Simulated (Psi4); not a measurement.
**Sb2H4: wB97M-V/def2-SVP (core potential)**

Aim: the vertical singlet–triplet gap of Sb2H4 at wB97M-V/def2-SVP (core potential), from 2 runs. 

Program for the calculation: Psi4 1.11.

4 further runs of the same task are left out: 2 that didn't finish, 2 set aside as unsound or not needed.

### Step 1. The system as given

Sb2H4: 6 atoms, total charge 0, spin state singlet. Geometry: a GFN2-xTB relaxation, a rough one for these elements and not checked as a minimum.

Bond lengths: Sb1–Sb2 2.758 Å, Sb1–H3 1.697 Å, Sb1–H4 1.695 Å, Sb2–H5 1.697 Å, Sb2–H6 1.696 Å. Angles: Sb1–Sb2–H5 89.3°, Sb1–Sb2–H6 89.4°, Sb2–Sb1–H3 89.3°, Sb2–Sb1–H4 89.2°, H5–Sb2–H6 87.3°, H3–Sb1–H4 87.3°.

### Step 2. A single-point energy at wB97M-V/def2-SVP (core potential)

h4sb2.xyz reads:

```xyz
6
H4Sb2
Sb     0.342520    -0.714290     1.130240
Sb    -0.331940     0.717660    -1.128840
H      1.807650    -1.148340     0.392500
H     -0.331070    -2.100670     0.424960
H      0.320110     2.112090    -0.415160
H     -1.807270     1.133560    -0.403710
```

run.py reads:

```python
import psi4

psi4.set_memory('1600 MB')
psi4.set_num_threads(1)
psi4.core.set_output_file('run.log', False)

with open('h4sb2.xyz') as f:
    atoms = ''.join(f.readlines()[2:])
molecule = psi4.geometry('0 1\n' + atoms + 'symmetry c1')

psi4.set_options(dict(puream=True, e_convergence=1e-09, d_convergence=1e-08, scf_type='pk', dft_radial_points=99, dft_spherical_points=590))

energy_value = psi4.energy('wb97m-v/def2-SVP', molecule=molecule)
print(f'total energy {energy_value:.8f} hartree = {energy_value * 27.211386:.5f} eV')
```

On the command line:

```
$ python run.py
```

run.log:

```text
[...]
    !!!  WARNING: ECP capability is in beta. Please check occupations closely.  !!!
[...]
  Running in c1 symmetry.
[...]
  Nuclear repulsion =  146.287533675235437
[...]
  Multiplicity = 1
[...]
  Nalpha       = 25
  Nbeta        = 25
[...]
    Number of basis functions: 72
[...]
   @RKS iter   1:  -482.67634824342781   -3.71091e+00   5.54591e-03 ADIIS/DIIS
[...]
   @RKS iter  11:  -482.78277723552384   -2.04636e-12   2.44057e-09 DIIS
[...]
    Orbital Energies [Eh]
    ---------------------
    Doubly Occupied:
       1A     -5.869541     2A     -5.869512     3A     -4.086221
       4A     -4.086179     5A     -4.086118     6A     -4.085934
       7A     -4.081181     8A     -4.081145     9A     -1.421245
      10A     -1.418484    11A     -1.417454    12A     -1.415994
      13A     -1.415216    14A     -1.413386    15A     -1.413219
      16A     -1.412146    17A     -1.410337    18A     -1.409713
      19A     -0.724575    20A     -0.643895    21A     -0.447089
      22A     -0.411000    23A     -0.394206    24A     -0.376597
      25A     -0.314550
[...]
  @RKS Final Energy:  -482.78277723552384
   => Energetics <=
    Nuclear Repulsion Energy =            146.2875336752354372
    One-Electron Energy =               -1134.2120817585368968
    Two-Electron Energy =                 532.8833219646152202
    DFT Exchange-Correlation Energy =     -27.9300978111150542
    Empirical Dispersion Energy =           0.0000000000000000
    VV10 Nonlocal Energy =                  0.1885466942775487
    Total Energy =                       -482.7827772355237812
[...]
 Multipole Moments:
 ------------------------------------------------------------------------------------
     Multipole            Electronic (a.u.)      Nuclear  (a.u.)        Total (a.u.)
 ------------------------------------------------------------------------------------
 L = 1.  Multiply by 2.5417464519 to convert [e a0] to [Debye]
 Dipole X            :          0.0473867           -0.0476854           -0.0002987
 Dipole Y            :          0.0142045           -0.0151740           -0.0009695
 Dipole Z            :          0.0071506           -0.0063250            0.0008256
 Magnitude           :                                                    0.0013079
[...]
```

The script printed:

```text
total energy -482.78277724 hartree = -13137.18851 eV
```

It took 52 s on 1 thread of Intel Xeon 6975P-C (Granite Rapids), shared host; peak memory 1 GiB.

### Step 3. The triplet

h4sb2.py reads:

```python
import psi4

psi4.set_memory('1600 MB')
psi4.set_num_threads(1)
psi4.core.set_output_file('run.log', False)

mol = psi4.geometry("""
0 3
Sb
Sb 1 2.758409
H 1 1.69684 2 89.30341
H 1 1.69505 3 87.30627 2 89.26761
H 2 1.696745 1 89.32316 4 179.17946
H 2 1.695696 5 87.30135 1 89.44902
symmetry c1
""")

options = {'basis': 'def2-SVP', 'reference': 'uks', 'puream': True, 'e_convergence': 1e-09, 'd_convergence': 1e-08, 'scf_type': 'pk', 'dft_radial_points': 99, 'dft_spherical_points': 590, 'maxiter': 200}
psi4.set_options(options)

E, wfn = psi4.energy("WB97M-V", molecule=mol, return_wfn=True)
print('E =', round(E, 9))
```

On the command line:

```
$ python h4sb2.py
```

run.log:

```text
[...]
    !!!  WARNING: ECP capability is in beta. Please check occupations closely.  !!!
[...]
  Running in c1 symmetry.
[...]
  Nuclear repulsion =  146.287525372294908
[...]
  Multiplicity = 3
[...]
  Nalpha       = 26
  Nbeta        = 24
[...]
    Number of basis functions: 72
[...]
   @UKS iter   1:  -482.50067096551265   -3.61824e+00   6.00060e-03 ADIIS/DIIS
[...]
   @UKS iter  14:  -482.64355448467052   -4.43379e-12   6.44146e-09 DIIS
[...]
   @S^2 Observed:                2.004263926E+00
[...]
    Orbital Energies [Eh]
    ---------------------
    Alpha Occupied:
       1A     -5.877962     2A     -5.877892     3A     -4.096904
       4A     -4.096670     5A     -4.093358     6A     -4.093289
       7A     -4.088921     8A     -4.088850     9A     -1.433294
      10A     -1.428822    11A     -1.426706    12A     -1.426663
      13A     -1.423147    14A     -1.423030    15A     -1.422926
      16A     -1.422236    17A     -1.419337    18A     -1.419059
      19A     -0.741843    20A     -0.665619    21A     -0.454374
      22A     -0.418316    23A     -0.412212    24A     -0.400044
      25A     -0.360112    26A     -0.175100
    Alpha Virtual:
[...]
  @UKS Final Energy:  -482.64355448467052
   => Energetics <=
    Nuclear Repulsion Energy =            146.2875253722949083
    One-Electron Energy =               -1133.7069451146298888
    Two-Electron Energy =                 532.5208935735022351
    DFT Exchange-Correlation Energy =     -27.9334983553907072
    Empirical Dispersion Energy =           0.0000000000000000
    VV10 Nonlocal Energy =                  0.1884700395530303
    Total Energy =                       -482.6435544846704602
[...]
 Multipole Moments:
 ------------------------------------------------------------------------------------
     Multipole            Electronic (a.u.)      Nuclear  (a.u.)        Total (a.u.)
 ------------------------------------------------------------------------------------
 L = 1.  Multiply by 2.5417464519 to convert [e a0] to [Debye]
 Dipole X            :          0.0360671           -0.0355384            0.0005288
 Dipole Y            :          0.0352979           -0.0346537            0.0006443
 Dipole Z            :         -0.0079761            0.0089622            0.0009862
 Magnitude           :                                                    0.0012912
[...]
```

On the terminal:

```text
E = -482.643554485
```

It took 74 s on 1 thread of Intel Xeon 6975P-C (Granite Rapids), shared host; peak memory 1 GiB.

### Step 4. Outcome

At wB97M-V/def2-SVP (core potential):

| quantity | value |
| --- | --- |
| singlet: total energy | -482.78278 Eh |
| singlet: dipole moment | 0.00 D |
| singlet: HOMO energy | -8.56 eV |
| singlet: LUMO energy | 0.80 eV |
| singlet: HOMO–LUMO gap | 9.36 eV |
| triplet: total energy | -482.64355 Eh |
| triplet: dipole moment | 0.00 D |
| triplet: HOMO energy (highest over α and β) | -4.76 eV |
| triplet: LUMO energy (lowest over α and β) | -2.88 eV |
| triplet: ⟨S²⟩ | 2.004 |
| vertical energy of the triplet above the singlet | 3.788 eV |

In words: At this shape the triplet lies 3.79 eV (366 kJ/mol) above the singlet.
